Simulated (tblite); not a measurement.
**CH4OZn (SMILES [CH3][Zn][OH]): GFN1-xTB**

What is the energy change on altering one bond length of CH4OZn at GFN1-xTB? Input form: a Python script.

The results are computed with tblite 0.8.0.

16 further runs of the same task are left out: 16 set aside as unsound or not needed.

### Step 1. The system as given

CH4OZn: 7 atoms, total charge 0, spin state singlet. As SMILES, `[CH3][Zn][OH]`. The shape is that of a PBE0-D4/def2-TZVP optimisation.

Bond lengths: C1–Zn2 1.920 Å, Zn2–O3 1.780 Å, C1–H4 1.092 Å, C1–H5 1.092 Å, C1–H6 1.092 Å, O3–H7 0.958 Å. Angles: C1–Zn2–O3 176.0°, Zn2–C1–H4 110.6°, Zn2–C1–H5 110.6°, Zn2–C1–H6 110.6°, Zn2–O3–H7 117.0°, H4–C1–H5 108.4°, H4–C1–H6 108.3°, H5–C1–H6 108.3°.

### Step 2. Energy and forces at GFN1-xTB

run.py

```python
import json
import numpy as np
from tblite.interface import Calculator

symbols = ["C", "Zn", "O", "H", "H", "H", "H"]
numbers = np.array([6, 30, 8, 1, 1, 1, 1])
positions = np.array([  # bohr
    [-1.859491, 1.240227, -0.623799],
    [1.083758, -0.757402, 0.089384],
    [3.833687, -2.645239, 0.522320],
    [-3.317981, 0.090140, -1.522552],
    [-1.388571, 2.800385, -1.889537],
    [-2.639947, 2.031456, 1.114938],
    [4.403818, -2.888446, 2.222885],
])

tb = Calculator("GFN1-xTB", numbers, positions, charge=0, uhf=0)
tb.set("accuracy", 0.1)
tb.add("spin-polarization", 1.0)
result = tb.singlepoint()

print(f"E(total): {result.get('energy') * 2625.4996:.8f} kJ/mol")
eps = np.atleast_2d(result.get("orbital-energies")) * 27.211386
occ = np.atleast_2d(result.get("orbital-occupations"))
filled = occ.sum(axis=0) if eps.shape[0] == 1 else occ[0]
homo = np.nonzero(filled > 0.5)[0].max()
print("  MO   occupation   energy/eV")
for i in range(max(0, homo - 4), min(eps.shape[1], homo + 5)):
    print(f"{i + 1:4d} {filled[i]:10.4f} {eps[0, i]:12.4f}")
mu = result.get("dipole") * 2.541746
print(f"Dipole moment: {np.linalg.norm(mu):.4f} D, components " + " ".join(f"{c:.4f}" for c in mu))
q = result.get("charges")
g = result.get("gradient")
print("atom     charge      dE/dx        dE/dy        dE/dz   (Eh/bohr)")
for i, s in enumerate(symbols):
    print(f"{s:<2}{i + 1:<3} {q[i]:9.4f} {g[i, 0]:12.7f} {g[i, 1]:12.7f} {g[i, 2]:12.7f}")
print(f"gradient norm {np.linalg.norm(g):.6f} Eh/bohr")
out = {k: np.asarray(result.get(k)).tolist() for k in ("energy", "gradient", "charges", "dipole", "orbital-energies", "orbital-occupations")}
out.update(symbols=symbols, positions=(positions * 0.529177210903).tolist())
json.dump(out, open("results.json", "w"))
```

Run with:

```bash
$ python run.py
```

Output:

```text
------------------------------------------------------------
  cycle        total energy    energy error   density error
------------------------------------------------------------
      1     -9.570870533095  -9.6505073E+00   4.9078562E-01
      2     -9.711553792897  -1.4068326E-01   2.5335781E-01
      3     -9.698617670332   1.2936123E-02   9.8438183E-02
      4     -9.679331432854   1.9286237E-02   1.2786045E-01
      5     -9.725373387261  -4.6041954E-02   2.2885732E-02
      6     -9.727141460371  -1.7680731E-03   7.3225698E-03
      7     -9.727316554939  -1.7509457E-04   2.0427865E-03
      8     -9.727323759475  -7.2045367E-06   1.3804233E-03
      9     -9.727331617103  -7.8576279E-06   2.1574768E-04
     10     -9.727331789530  -1.7242642E-07   9.7897240E-06
     11     -9.727331789634  -1.0456525E-10   3.4515626E-06
     12     -9.727331789647  -1.2484236E-11   2.9396892E-06
     13     -9.727331789680  -3.2722269E-11   5.8448705E-07
------------------------------------------------------------

 total:                                   0.007 sec
E(total): -25539.10572287 kJ/mol
  MO   occupation   energy/eV
   4     1.0000     -13.9236
   5     1.0000     -13.9183
   6     1.0000     -12.8115
   7     1.0000     -11.8430
   8     1.0000     -11.1910
   9     0.0000      -5.9506
  10     0.0000      -4.3093
  11     0.0000      -4.1159
  12     0.0000      -3.2955
Dipole moment: 2.9303 D, components -1.8275 1.4451 1.7773
atom     charge      dE/dx        dE/dy        dE/dz   (Eh/bohr)
C 1     -0.2337    0.0103808   -0.0069807    0.0033221
Zn2      0.5120   -0.0128811    0.0087574   -0.0029573
O 3     -0.7239    0.0034417   -0.0025984   -0.0020082
H 4      0.0446    0.0000175   -0.0020219   -0.0004654
H 5      0.0448    0.0018338    0.0005251   -0.0007970
H 6      0.0410    0.0003883    0.0000084    0.0020337
H 7      0.3152   -0.0031809    0.0023101    0.0008721
gradient norm 0.021693 Eh/bohr
```

Wall time 0.27 s (1 thread of Intel Xeon at 2.70GHz, shared host).

### Step 3. The distorted shape, same level

xtb_job.py

```python
"""GFN1-xTB energy and gradient"""
import json
import numpy as np
from tblite.interface import Calculator

symbols = ["C", "Zn", "O", "H", "H", "H", "H"]
numbers = np.array([6, 30, 8, 1, 1, 1, 1])
positions = np.array([  # bohr
    [-3.234499, 2.184176, -0.840274],
    [-0.291250, 0.186546, -0.127092],
    [3.833687, -2.645239, 0.522320],
    [-4.692989, 1.034088, -1.739028],
    [-2.763579, 3.744334, -2.106013],
    [-4.014956, 2.975404, 0.898463],
    [4.403818, -2.888446, 2.222885],
])

calc = Calculator("GFN1-xTB", numbers, positions, charge=0, uhf=0)
calc.set("accuracy", 0.1)
calc.add("spin-polarization", 1.0)
wfn = calc.singlepoint()

print(f"total energy: {wfn.get('energy'):.8f} Eh")
eps = np.atleast_2d(wfn.get("orbital-energies")) * 27.211386
occ = np.atleast_2d(wfn.get("orbital-occupations"))
filled = occ.sum(axis=0) if eps.shape[0] == 1 else occ[0]
homo = np.nonzero(filled > 0.5)[0].max()
print("  MO   occupation   energy/eV")
for i in range(max(0, homo - 4), min(eps.shape[1], homo + 5)):
    print(f"{i + 1:4d} {filled[i]:10.4f} {eps[0, i]:12.4f}")
mu = wfn.get("dipole") * 2.541746
print(f"Dipole moment: {np.linalg.norm(mu):.4f} D, components " + " ".join(f"{c:.4f}" for c in mu))
q = wfn.get("charges")
g = wfn.get("gradient")
print("atom     charge      dE/dx        dE/dy        dE/dz   (Eh/bohr)")
for i, s in enumerate(symbols):
    print(f"{s:<2}{i + 1:<3} {q[i]:9.4f} {g[i, 0]:12.7f} {g[i, 1]:12.7f} {g[i, 2]:12.7f}")
print(f"gradient norm {np.linalg.norm(g):.6f} Eh/bohr")
out = {k: np.asarray(wfn.get(k)).tolist() for k in ("energy", "gradient", "charges", "dipole", "orbital-energies", "orbital-occupations")}
out.update(symbols=symbols, positions=(positions * 0.529177210903).tolist())
json.dump(out, open("results.json", "w"))
```

Run with:

```bash
$ python xtb_job.py
```

Output:

```text
------------------------------------------------------------
  cycle        total energy    energy error   density error
------------------------------------------------------------
      1     -9.508216315959  -9.5837153E+00   4.5658916E-01
      2     -9.640536499715  -1.3232018E-01   2.5620359E-01
      3     -8.964111993861   6.7642451E-01   3.6630909E-01
      4     -9.217120620523  -2.5300863E-01   2.9390177E-01
      5     -9.343484725272  -1.2636410E-01   2.4438818E-01
      6     -9.677587449461  -3.3410272E-01   2.7807694E-02
      7     -9.677905481223  -3.1803176E-04   2.3825143E-02
      8     -9.677324649801   5.8083142E-04   1.5563202E-02
      9     -9.677512129270  -1.8747947E-04   1.0483037E-02
     10     -9.677738004670  -2.2587540E-04   8.0841898E-03
     11     -9.677971295186  -2.3329052E-04   4.5040113E-03
     12     -9.678050024624  -7.8729438E-05   2.2685408E-03
     13     -9.678076006346  -2.5981722E-05   3.2676973E-04
     14     -9.678076224246  -2.1790004E-07   2.3444327E-04
     15     -9.678076518085  -2.9383936E-07   8.2579689E-06
     16     -9.678076518194  -1.0830270E-10   6.7052433E-06
     17     -9.678076518425  -2.3111291E-10   3.2209703E-07
------------------------------------------------------------

 total:                                   0.008 sec
total energy: -9.67807652 Eh
  MO   occupation   energy/eV
   4     1.0000     -14.8952
   5     1.0000     -13.4756
   6     1.0000     -12.6728
   7     1.0000     -10.7226
   8     1.0000     -10.4529
   9     0.0000      -8.4582
  10     0.0000      -5.2500
  11     0.0000      -5.2055
  12     0.0000      -4.3958
Dipole moment: 6.7313 D, components -5.4064 3.8827 1.0029
atom     charge      dE/dx        dE/dy        dE/dz   (Eh/bohr)
C 1     -0.1602    0.0203639   -0.0137619    0.0058947
Zn2      0.4555   -0.0435794    0.0296075   -0.0102647
O 3     -0.7522    0.0292470   -0.0197494    0.0081813
H 4      0.0585   -0.0029471    0.0001993   -0.0010657
H 5      0.0586   -0.0012883    0.0024987   -0.0013739
H 6      0.0562   -0.0027916    0.0021042    0.0008076
H 7      0.2837    0.0009954   -0.0008984   -0.0021793
gradient norm 0.069795 Eh/bohr
```

It took 0.23 s on 1 thread of Intel Xeon at 2.70GHz, shared host.

### Step 4. Summary of results

Level: GFN1-xTB.

| quantity | value |
| --- | --- |
| first shape: total energy | -9.72733 Eh |
| first shape: dipole moment | 2.93 D |
| first shape: HOMO energy | -11.19 eV |
| first shape: LUMO energy | -5.95 eV |
| first shape: HOMO–LUMO gap | 5.24 eV |
| first shape: largest force on an atom | 0.815 eV/Å |
| distorted shape: total energy | -9.67808 Eh |
| distorted shape: dipole moment | 6.73 D |
| distorted shape: HOMO energy | -10.45 eV |
| distorted shape: LUMO energy | -8.46 eV |
| distorted shape: HOMO–LUMO gap | 1.99 eV |
| distorted shape: largest force on an atom | 2.760 eV/Å |
| energy change with the Zn2–O3 bond stretched from 1.780 to 2.670 Å | 1.340 eV |

With the Zn2–O3 bond stretched from 1.780 to 2.670 Å the energy rises by 1.34 eV (31 kcal/mol). The first shape isn't relaxed at this level, so the change isn't measured from a minimum. The largest force (first shape) is 0.82 eV/Å: the shape isn't a stationary point for this species at this level.
